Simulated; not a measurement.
# Mg24H49 defect cell: magnetic states


Program: an electronic-structure code. Level of theory: DFT PBE, scalar-relativistic, plane waves, PAW. These are calculated values, not measurements.

### Step 1. The starting structure

It takes space group P2/m (No. 10, monoclinic). Conventional cell: a = 9.124 Å, b = 9.062 Å, c = 9.124 Å, α = 90.00°, β = 90.00°, γ = 90.00°. H (site symmetry 2/m) has 2 H at 1.65 Å as nearest neighbours. Around H (site symmetry m) lie 1 H at 1.65 Å and 3 Mg at 1.97 Å. H (site symmetry 1) is surrounded by 3 Mg at 1.97 Å. Mg (site symmetry m) has 6 H at 1.97 Å as nearest neighbours. Around Mg (site symmetry 1) lie 6 H at 1.97 Å. H (site symmetry m) has 3 Mg at 1.97 Å as nearest neighbours. Only part of the 25 independent sites is listed.

Structure file:

```xyz
73
Lattice="9.1236 0.0000 0.0000 0.0000 9.1236 0.0000 0.0000 0.0000 9.0615" Properties=species:S:1:pos:R:3 pbc="T T T"
H     2.2809    0.0000    1.5103
H     0.8891    8.2345    1.5103
H     3.6727    0.8891    1.5103
H     1.3918    1.3918    0.0000
H     1.3918    1.3918    3.0205
H     3.1700    7.7318    0.0000
H     3.1700    7.7318    3.0205
Mg    2.2809    2.2809    1.5103
Mg    2.2809    6.8427    1.5103
Mg    0.0000    0.0000    0.0000
Mg    0.0000    0.0000    3.0205
Mg    4.5618    0.0000    0.0000
Mg    4.5618    0.0000    3.0205
H     5.4509    8.2345    1.5103
H     8.2345    0.8891    1.5103
H     0.8891    8.2345    4.5308
H     0.8891    8.2345    7.5512
H     3.6727    0.8891    4.5308
H     3.6727    0.8891    7.5512
H     1.3918    5.9536    0.0000
H     1.3918    5.9536    3.0205
H     3.1700    3.1700    0.0000
H     3.1700    3.1700    3.0205
Mg    2.2809    2.2809    4.5308
Mg    2.2809    2.2809    7.5512
Mg    2.2809    6.8427    4.5308
Mg    2.2809    6.8427    7.5512
H     0.8891    3.6727    1.5103
H     3.6727    5.4509    1.5103
H     5.9536    1.3918    0.0000
H     5.9536    1.3918    3.0205
H     7.7318    7.7318    0.0000
H     7.7318    7.7318    3.0205
H     5.4509    8.2345    4.5308
H     5.4509    8.2345    7.5512
H     8.2345    0.8891    4.5308
H     8.2345    0.8891    7.5512
H     1.3918    1.3918    6.0410
H     3.1700    7.7318    6.0410
H     5.4509    3.6727    1.5103
H     8.2345    5.4509    1.5103
H     0.8891    3.6727    4.5308
H     0.8891    3.6727    7.5512
H     3.6727    5.4509    4.5308
H     3.6727    5.4509    7.5512
Mg    0.0000    0.0000    6.0410
Mg    4.5618    0.0000    6.0410
H     5.9536    5.9536    0.0000
H     5.9536    5.9536    3.0205
H     7.7318    3.1700    0.0000
H     7.7318    3.1700    3.0205
Mg    6.8427    2.2809    1.5103
Mg    6.8427    6.8427    1.5103
Mg    0.0000    4.5618    0.0000
Mg    0.0000    4.5618    3.0205
Mg    4.5618    4.5618    0.0000
Mg    4.5618    4.5618    3.0205
H     1.3918    5.9536    6.0410
H     3.1700    3.1700    6.0410
H     5.4509    3.6727    4.5308
H     5.4509    3.6727    7.5512
H     8.2345    5.4509    4.5308
H     8.2345    5.4509    7.5512
Mg    6.8427    2.2809    4.5308
Mg    6.8427    2.2809    7.5512
Mg    6.8427    6.8427    4.5308
Mg    6.8427    6.8427    7.5512
H     5.9536    1.3918    6.0410
H     7.7318    7.7318    6.0410
H     5.9536    5.9536    6.0410
H     7.7318    3.1700    6.0410
Mg    0.0000    4.5618    6.0410
Mg    4.5618    4.5618    6.0410
```

### Step 2. Neutral, host at rest

Input file input.yaml:

```yaml
crystal:
  lattice:
    - [9.1236, 0.0, 0.0]
    - [0.0, 9.1236, 0.0]
    - [0.0, 0.0, 9.0615]
  atoms:
    - { symbol: H, position: [0.25, 0.0, 0.16666667], spin: 1.0 }
    - { symbol: H, position: [0.09745, 0.90255, 0.16666667] }
    - { symbol: H, position: [0.40255, 0.09745, 0.16666667] }
    - { symbol: H, position: [0.15255, 0.15255, 0.0] }
    - { symbol: H, position: [0.15255, 0.15255, 0.33333333] }
    - { symbol: H, position: [0.34745, 0.84745, 0.0] }
    - { symbol: H, position: [0.34745, 0.84745, 0.33333333] }
    - { symbol: Mg, position: [0.25, 0.25, 0.16666667] }
    - { symbol: Mg, position: [0.25, 0.75, 0.16666667] }
    - { symbol: Mg, position: [0.0, 0.0, 0.0] }
    - { symbol: Mg, position: [0.0, 0.0, 0.33333333] }
    - { symbol: Mg, position: [0.5, 0.0, 0.0] }
    - { symbol: Mg, position: [0.5, 0.0, 0.33333333] }
    - { symbol: H, position: [0.59745, 0.90255, 0.16666667] }
    - { symbol: H, position: [0.90255, 0.09745, 0.16666667] }
    - { symbol: H, position: [0.09745, 0.90255, 0.5] }
    - { symbol: H, position: [0.09745, 0.90255, 0.83333333] }
    - { symbol: H, position: [0.40255, 0.09745, 0.5] }
    - { symbol: H, position: [0.40255, 0.09745, 0.83333333] }
    - { symbol: H, position: [0.15255, 0.65255, 0.0] }
    - { symbol: H, position: [0.15255, 0.65255, 0.33333333] }
    - { symbol: H, position: [0.34745, 0.34745, 0.0] }
    - { symbol: H, position: [0.34745, 0.34745, 0.33333333] }
    - { symbol: Mg, position: [0.25, 0.25, 0.5] }
    - { symbol: Mg, position: [0.25, 0.25, 0.83333333] }
    - { symbol: Mg, position: [0.25, 0.75, 0.5] }
    - { symbol: Mg, position: [0.25, 0.75, 0.83333333] }
    - { symbol: H, position: [0.09745, 0.40255, 0.16666667] }
    - { symbol: H, position: [0.40255, 0.59745, 0.16666667] }
    - { symbol: H, position: [0.65255, 0.15255, 0.0] }
    - { symbol: H, position: [0.65255, 0.15255, 0.33333333] }
    - { symbol: H, position: [0.84745, 0.84745, 0.0] }
    - { symbol: H, position: [0.84745, 0.84745, 0.33333333] }
    - { symbol: H, position: [0.59745, 0.90255, 0.5] }
    - { symbol: H, position: [0.59745, 0.90255, 0.83333333] }
    - { symbol: H, position: [0.90255, 0.09745, 0.5] }
    - { symbol: H, position: [0.90255, 0.09745, 0.83333333] }
    - { symbol: H, position: [0.15255, 0.15255, 0.66666667] }
    - { symbol: H, position: [0.34745, 0.84745, 0.66666667] }
    - { symbol: H, position: [0.59745, 0.40255, 0.16666667] }
    - { symbol: H, position: [0.90255, 0.59745, 0.16666667] }
    - { symbol: H, position: [0.09745, 0.40255, 0.5] }
    - { symbol: H, position: [0.09745, 0.40255, 0.83333333] }
    - { symbol: H, position: [0.40255, 0.59745, 0.5] }
    - { symbol: H, position: [0.40255, 0.59745, 0.83333333] }
    - { symbol: Mg, position: [0.0, 0.0, 0.66666667] }
    - { symbol: Mg, position: [0.5, 0.0, 0.66666667] }
    - { symbol: H, position: [0.65255, 0.65255, 0.0] }
    - { symbol: H, position: [0.65255, 0.65255, 0.33333333] }
    - { symbol: H, position: [0.84745, 0.34745, 0.0] }
    - { symbol: H, position: [0.84745, 0.34745, 0.33333333] }
    - { symbol: Mg, position: [0.75, 0.25, 0.16666667] }
    - { symbol: Mg, position: [0.75, 0.75, 0.16666667] }
    - { symbol: Mg, position: [0.0, 0.5, 0.0] }
    - { symbol: Mg, position: [0.0, 0.5, 0.33333333] }
    - { symbol: Mg, position: [0.5, 0.5, 0.0] }
    - { symbol: Mg, position: [0.5, 0.5, 0.33333333] }
    - { symbol: H, position: [0.15255, 0.65255, 0.66666667] }
    - { symbol: H, position: [0.34745, 0.34745, 0.66666667] }
    - { symbol: H, position: [0.59745, 0.40255, 0.5] }
    - { symbol: H, position: [0.59745, 0.40255, 0.83333333] }
    - { symbol: H, position: [0.90255, 0.59745, 0.5] }
    - { symbol: H, position: [0.90255, 0.59745, 0.83333333] }
    - { symbol: Mg, position: [0.75, 0.25, 0.5] }
    - { symbol: Mg, position: [0.75, 0.25, 0.83333333] }
    - { symbol: Mg, position: [0.75, 0.75, 0.5] }
    - { symbol: Mg, position: [0.75, 0.75, 0.83333333] }
    - { symbol: H, position: [0.65255, 0.15255, 0.66666667] }
    - { symbol: H, position: [0.84745, 0.84745, 0.66666667] }
    - { symbol: H, position: [0.65255, 0.65255, 0.66666667] }
    - { symbol: H, position: [0.84745, 0.34745, 0.66666667] }
    - { symbol: Mg, position: [0.0, 0.5, 0.66666667] }
    - { symbol: Mg, position: [0.5, 0.5, 0.66666667] }
magnetization:
  spin_polarized: true
  initial_magnetization: 1
  spin_locking: { lock_magnetization: hard }
scf:
  occupations: { method: fixed }
output:
  forces: true
  stress: false
  eigenvalues: true
  populations: true
  efg: {}
kpoints:
  mp_grid: { grid: [2, 2, 2], shift: [0.5, 0.5, 0.5] }
hamiltonian:
  xc: pbe
```

The run is started by

```
$ dft run input.yaml --threads 8 --pin off --max-ram 18432MiB --backend cpu --events-out ev --progress --plain --runs-dir out
```

Log, cut to the lines that bear on the results:

```text
Warning: RAYON_NUM_THREADS=8 ignored (pool sized by the plan → 8); use --threads N
[...]
Pseudopotentials: kind: paw
Pseudopotential: H, paw, valence charge 1, recommended cutoff 420 eV (normal), H.paw
Pseudopotential: Mg, paw, valence charge 10, recommended cutoff 420 eV (normal), Mg.paw
Functional definition: PBE
[...]
Crystal: 73 atoms, lattice volume = 754.280 Å³
Basis set: ecut = 420 eV, 14747 PW (Γ), exchange–correlation on 128×128×128 points (8 copies of the dense FFT grid, shifted against one another)
Bands: 218, of which v1, the nominal top of the filled ones, is band 145 counted from 1 (144 counted from 0)
Symmetry: 4 space group operations
Space group: P2/m (ITA 10), of the structure as read, at distance tolerance 9.1e-5 Å
Magnetic group: BNS 10.42 (UNI 49), of the structure as read, at distance tolerance 9.1e-5 Å
k-points: 2 of 8
[...]
Starting moments: Σ|m| = 1 μB on 1 of 73 sites
[...]
SCF iter   1: F=—  HF=-46974.914476 eV  |F-HF|=—  |Δ(HF+E_count)|=         —  Δρ=4.10e-2 (↑4.10e-2 ↓4.05e-2)  dr2=4.51e1  dr2_m=2.01e-2  M=1.000 μB ∫|m|=1.014 μB  β_m=0.30  ethr=3.10e-3  ⟨swp⟩=4.8  Hψ=3127  notcnv=0  defer=279
[...]
spin=Collinear: Resta preconditioning applied to the charge; magnetization (m = ρ↑ − ρ↓) channel mixes plain (no charge-response kernel on spin).
[...]
    26     Mg      8.5513     0.0005
    27      H      1.6829     0.0010
    28      H      1.6829     0.0010
    29      H      1.6820     0.0028
    30      H      1.6820     0.0028
    31      H      1.6820     0.0028
    32      H      1.6820     0.0028
    33      H      1.6847     0.0003
    34      H      1.6847     0.0003
    35      H      1.6847     0.0003
    36      H      1.6847     0.0003
    37      H      1.6846    -0.0002
    38      H      1.6846    -0.0002
    39      H      1.6847    -0.0000
    40      H      1.6847    -0.0000
    41      H      1.6846     0.0003
    42      H      1.6846     0.0003
    43      H      1.6846     0.0003
    44      H      1.6846     0.0003
    45     Mg      8.5522     0.0013
    46     Mg      8.5522     0.0013
    47      H      1.6848     0.0003
    48      H      1.6848     0.0003
    49      H      1.6848     0.0003
    50      H      1.6848     0.0003
    51     Mg      8.5517     0.0024
    52     Mg      8.5517     0.0024
    53     Mg      8.5517     0.0007
    54     Mg      8.5517     0.0007
    55     Mg      8.5517     0.0007
    56     Mg      8.5517     0.0007
    57      H      1.6848    -0.0001
    58      H      1.6848    -0.0001
    59      H      1.6849     0.0005
    60      H      1.6849     0.0005
    61      H      1.6849     0.0005
    62      H      1.6849     0.0005
    63     Mg      8.5524     0.0013
    64     Mg      8.5524     0.0013
    65     Mg      8.5524     0.0013
    66     Mg      8.5524     0.0013
    67      H      1.6849     0.0009
    68      H      1.6849     0.0009
    69      H      1.6849     0.0001
    70      H      1.6849     0.0001
    71     Mg      8.5519     0.0007
    72     Mg      8.5519     0.0007
  spilling = 0.006681 (of n_electrons = 289.000000)
```

It took 14 s on 8 threads of Arm Neoverse V1, shared host; peak memory 2.8 GiB.

### Step 3. Neutral, relaxed

Against the reference cell of the series, atoms are rattled by 0.02 Å.

Input file input.yaml:

```yaml
crystal:
  lattice:
    - [9.1236, 0.0, 0.0]
    - [0.0, 9.1236, 0.0]
    - [0.0, 0.0, 9.0615]
  atoms:
    - { symbol: H, position: [0.249086418, -0.0001233435, 0.1619517859], spin: 1.0 }
    - { symbol: H, position: [0.1010456658, 0.8986185791, 0.1648088156] }
    - { symbol: H, position: [0.403652375, 0.0947201826, 0.1643316212] }
    - { symbol: H, position: [0.1505573488, 0.1537588519, 0.0050592242] }
    - { symbol: H, position: [0.1526410592, 0.1500993765, 0.3345231072] }
    - { symbol: H, position: [0.3461431481, 0.8474080637, 0.0025933923] }
    - { symbol: H, position: [0.3458105793, 0.8474697844, 0.3313952229] }
    - { symbol: Mg, position: [0.249657078, 0.2505624325, 0.1644842961] }
    - { symbol: Mg, position: [0.2492572626, 0.7494822569, 0.1652592761] }
    - { symbol: Mg, position: [-0.0026033853, -0.0031154747, -0.0003387854] }
    - { symbol: Mg, position: [-0.0005898044, 0.0048914174, 0.3279594569] }
    - { symbol: Mg, position: [0.5002471097, 0.0008120578, 0.0030009024] }
    - { symbol: Mg, position: [0.5011001298, -0.0018506153, 0.3333333515] }
    - { symbol: H, position: [0.5986389004, 0.9018627533, 0.1683684009] }
    - { symbol: H, position: [0.8984549264, 0.1012449596, 0.169906041] }
    - { symbol: H, position: [0.096714156, 0.9038901306, 0.5001058778] }
    - { symbol: H, position: [0.0956324383, 0.9027422711, 0.8355412777] }
    - { symbol: H, position: [0.4017146006, 0.0966264886, 0.4998356326] }
    - { symbol: H, position: [0.4035002747, 0.100252357, 0.8319325039] }
    - { symbol: H, position: [0.1536644641, 0.6530237516, -0.0041022179] }
    - { symbol: H, position: [0.1516308091, 0.6522599196, 0.3332459929] }
    - { symbol: H, position: [0.3481646377, 0.3429773729, 0.0001020924] }
    - { symbol: H, position: [0.3459644557, 0.344294581, 0.3344905257] }
    - { symbol: Mg, position: [0.251611819, 0.2485679989, 0.501859419] }
    - { symbol: Mg, position: [0.2491636712, 0.2501457517, 0.8309082592] }
    - { symbol: Mg, position: [0.2534733812, 0.7441701752, 0.4997981512] }
    - { symbol: Mg, position: [0.2515237836, 0.7455424031, 0.8329151448] }
    - { symbol: H, position: [0.0972807276, 0.4043578456, 0.1694216508] }
    - { symbol: H, position: [0.4016646208, 0.5944149729, 0.1696843501] }
    - { symbol: H, position: [0.655219748, 0.1515372302, 0.0007744601] }
    - { symbol: H, position: [0.6533870955, 0.1537913421, 0.3337840456] }
    - { symbol: H, position: [0.850533643, 0.8436401892, 0.0022972443] }
    - { symbol: H, position: [0.8482840391, 0.8469740141, 0.3359234784] }
    - { symbol: H, position: [0.5923125473, 0.9050961912, 0.5008521283] }
    - { symbol: H, position: [0.5949660391, 0.9034993896, 0.8326621686] }
    - { symbol: H, position: [0.9082172692, 0.1014732643, 0.5009726643] }
    - { symbol: H, position: [0.9009733113, 0.0961710869, 0.8326158999] }
    - { symbol: H, position: [0.1513219003, 0.1505721709, 0.6653623114] }
    - { symbol: H, position: [0.3468445822, 0.84631693, 0.6651247841] }
    - { symbol: H, position: [0.5954137601, 0.4081408594, 0.1634151703] }
    - { symbol: H, position: [0.9003109393, 0.598397862, 0.1659524835] }
    - { symbol: H, position: [0.0983790734, 0.4043018962, 0.5027867652] }
    - { symbol: H, position: [0.099098395, 0.4003715595, 0.8357813646] }
    - { symbol: H, position: [0.3986810936, 0.5971991751, 0.4989004598] }
    - { symbol: H, position: [0.4002246042, 0.5987470023, 0.8329288571] }
    - { symbol: Mg, position: [0.002235641, -0.003249738, 0.6685345989] }
    - { symbol: Mg, position: [0.5010915431, 0.000277312, 0.6635351563] }
    - { symbol: H, position: [0.6519980816, 0.6491595081, -0.0045967046] }
    - { symbol: H, position: [0.6597395861, 0.6546782417, 0.3372898336] }
    - { symbol: H, position: [0.8465095525, 0.3489761475, 0.0015392954] }
    - { symbol: H, position: [0.8487685931, 0.347458022, 0.3328295557] }
    - { symbol: Mg, position: [0.7454631675, 0.2513375073, 0.167601387] }
    - { symbol: Mg, position: [0.7524505387, 0.7493988292, 0.1705110935] }
    - { symbol: Mg, position: [-0.0009809743, 0.4972479565, 0.0020706587] }
    - { symbol: Mg, position: [-0.0010266699, 0.4972495061, 0.3336088333] }
    - { symbol: Mg, position: [0.5016583413, 0.500529264, 0.0010978881] }
    - { symbol: Mg, position: [0.5090067356, 0.5017999932, 0.3367141396] }
    - { symbol: H, position: [0.1481967934, 0.6533502401, 0.6683751775] }
    - { symbol: H, position: [0.3466510191, 0.3455297504, 0.6675418455] }
    - { symbol: H, position: [0.5967603217, 0.4012484182, 0.5025371088] }
    - { symbol: H, position: [0.6003777175, 0.403213399, 0.8323307855] }
    - { symbol: H, position: [0.9036775609, 0.59926827, 0.501391871] }
    - { symbol: H, position: [0.8993640551, 0.5967090254, 0.8341259876] }
    - { symbol: Mg, position: [0.75136398, 0.2521061466, 0.5016738296] }
    - { symbol: Mg, position: [0.747513441, 0.2484492505, 0.8306374647] }
    - { symbol: Mg, position: [0.7539556242, 0.7503954794, 0.5012209111] }
    - { symbol: Mg, position: [0.7522645207, 0.7492787881, 0.8307929052] }
    - { symbol: H, position: [0.6516150128, 0.152225244, 0.6699805516] }
    - { symbol: H, position: [0.8493562611, 0.8450669701, 0.6681326997] }
    - { symbol: H, position: [0.6541609533, 0.650223362, 0.6664271582] }
    - { symbol: H, position: [0.8433936977, 0.3481744686, 0.6659698909] }
    - { symbol: Mg, position: [-0.0029593628, 0.4984695274, 0.6671962759] }
    - { symbol: Mg, position: [0.4987878701, 0.5006565979, 0.6678864762] }
  symmetry: { detect: false }
magnetization:
  spin_polarized: true
  initial_magnetization: 1
  spin_locking: { lock_magnetization: hard }
scf:
  occupations: { method: fixed }
output:
  forces: true
  stress: false
  eigenvalues: true
  populations: true
  efg: {}
kpoints:
  mp_grid: { grid: [2, 2, 2], shift: [0.5, 0.5, 0.5] }
hamiltonian:
  xc: pbe
relax:
  f_tol: 0.02
  max_steps: 100
```

The run is started by

```
$ dft run input.yaml --threads 8 --pin off --max-ram 18432MiB --backend cpu --events-out ev --progress --plain --runs-dir out
```

Log, cut to the lines that bear on the results:

```text
Warning: RAYON_NUM_THREADS=8 ignored (pool sized by the plan → 8); use --threads N
[...]
[... 4 set-up lines as earlier in the session ...]
[...]
Crystal: 73 atoms, lattice volume = 754.280 Å³
Basis set: ecut = 420 eV, 14747 PW (Γ), exchange–correlation on 128×128×128 points (8 copies of the dense FFT grid, shifted against one another)
Bands: 218, of which v1, the nominal top of the filled ones, is band 145 counted from 1 (144 counted from 0)
Symmetry: 1 space group operations
k-points: 4 of 8 (time reversal used)
[...]
Starting moments: Σ|m| = 1 μB on 1 of 73 sites
[...]
    44      H      1.6842     0.0001
    45     Mg      8.5515     0.0008
    46     Mg      8.5530     0.0007
    47      H      1.6843     0.0009
    48      H      1.6843     0.0009
    49      H      1.6848     0.0001
    50      H      1.6848     0.0001
    51     Mg      8.5496    -0.0003
    52     Mg      8.5529     0.0004
    53     Mg      8.5510     0.0005
    54     Mg      8.5510     0.0005
    55     Mg      8.5519     0.0010
    56     Mg      8.5519     0.0010
    57      H      1.6854     0.0001
    58      H      1.6824    -0.0001
    59      H      1.6843     0.0002
    60      H      1.6844     0.0002
    61      H      1.6850     0.0014
    62      H      1.6850     0.0014
    63     Mg      8.5514     0.0003
    64     Mg      8.5514     0.0003
    65     Mg      8.5538     0.0019
    66     Mg      8.5538     0.0019
    67      H      1.6851     0.0002
    68      H      1.6843     0.0014
    69      H      1.6846     0.0002
    70      H      1.6849     0.0005
    71     Mg      8.5518     0.0015
    72     Mg      8.5519     0.0005
  spilling = 0.006676 (of n_electrons = 289.000000)
```

It took 9.1 min on 8 threads of Arm Neoverse V1, shared host; peak memory 5.5 GiB.

The steps of the relaxation:

```csv
step,E - E(step 1) (eV/cell),largest force component (eV/Å)
1,0.0000,0.4745
2,-0.1006,0.4703
3,-0.3131,0.0302
4,-0.3211,0.0548
5,-0.3261,0.0640
6,-0.3324,0.0686
7,-0.3402,0.0644
8,-0.3479,0.0561
9,-0.3659,0.0410
10,-0.3684,0.0414
11,-0.3698,0.0141
12,-0.3698,0.0141
13,-0.3702,0.0102
14,-0.3706,0.0096
15,-0.3707,0.0055
```

Step 1 is the start.

[end of part 1 of 2]
